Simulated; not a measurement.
# H₂S₂Sn, SMILES [SH][Sn][SH]: a ladder of basis sets

Computed with an electronic-structure code through its Python package.

Input file `h2s2sn.xyz`:
```text
5

S    -1.70520   -0.26660   -0.87820
Sn   -0.17170    1.36280    0.00320
S     1.70930    0.17870    0.86910
H    -1.76750   -0.89060    0.33560
H     1.98490   -0.45780   -0.37100
```

The cells in order, each with its output:

In [1]:
```python
import dft as az
```

In [2]:
```python
SETTINGS = {
    "xc": "b3lyp",
}
```

In [3]:
```python
geometry = az.Crystal.molecule_from_extxyz("h2s2sn.xyz")
```

In [4]:
```python
calculation = geometry.calculation().functional(SETTINGS["xc"])
```

In [5]:
```python
energies = {}
for basis in ["def2-SVP", "def2-SVPD", "def2-TZVP", "def2-TZVPP"]:
    data = calculation.basis(gaussian=basis).run(threads=1, pin="off").report
    size = data["n_frozen"] + data["n_occupied"][0] + data["n_virtual"][0]
    energies[basis] = (data["reference_energy_ev"] / 27.211386246, data["free_energy_ev"] / 27.211386246)
    print(f"{basis:14s} {size:4d} orbitals  reference {energies[basis][0]:14.6f} Ha  total {energies[basis][1]:14.6f} Ha")

last = energies["def2-TZVPP"][1]
for basis, (_, total) in energies.items():
    print(f"{basis:14s} lies {27.211386 * (total - last):9.4f} eV above def2-TZVPP")
```
```text
def2-SVP         72 orbitals  reference   -1011.787928 Ha  total   -1011.787928 Ha
def2-SVPD       102 orbitals  reference   -1011.804422 Ha  total   -1011.804422 Ha
def2-TZVP       136 orbitals  reference   -1012.078431 Ha  total   -1012.078431 Ha
def2-TZVPP      162 orbitals  reference   -1012.079904 Ha  total   -1012.079904 Ha
def2-SVP       lies    7.9451 eV above def2-TZVPP
def2-SVPD      lies    7.4963 eV above def2-TZVPP
def2-TZVP      lies    0.0401 eV above def2-TZVPP
def2-TZVPP     lies    0.0000 eV above def2-TZVPP
```

Against def2-SVP: def2-SVPD -16.5 mHa, def2-TZVP -290.5 mHa and def2-TZVPP -292.0 mHa. The last step alone is -1.47 mHa (these two sets differ little on atoms other than hydrogen). From the first set to the last the time grows from 1.6 to 3.1 s.

The drop along the ladder measures the basis error, and is no property of the molecule. The geometry is a force-field or estimated start, not a minimum of this method, and the last set is no limit. Much of the fall in a total is atomic energy, which cancels in bond and reaction energies. def2 sets replace the cores of elements past krypton by effective core potentials. b3lyp holds the VWN-RPA fit, as in Gaussian; the form of ORCA and Turbomole is b3lyp5. The whole script took 11 s on 1 thread of Intel(R) Xeon(R) Platinum 8488C (Sapphire Rapids), with other jobs on the host, peak memory 0.36 GiB.

(Lines on the test bed's own set-up are left out of the output.)
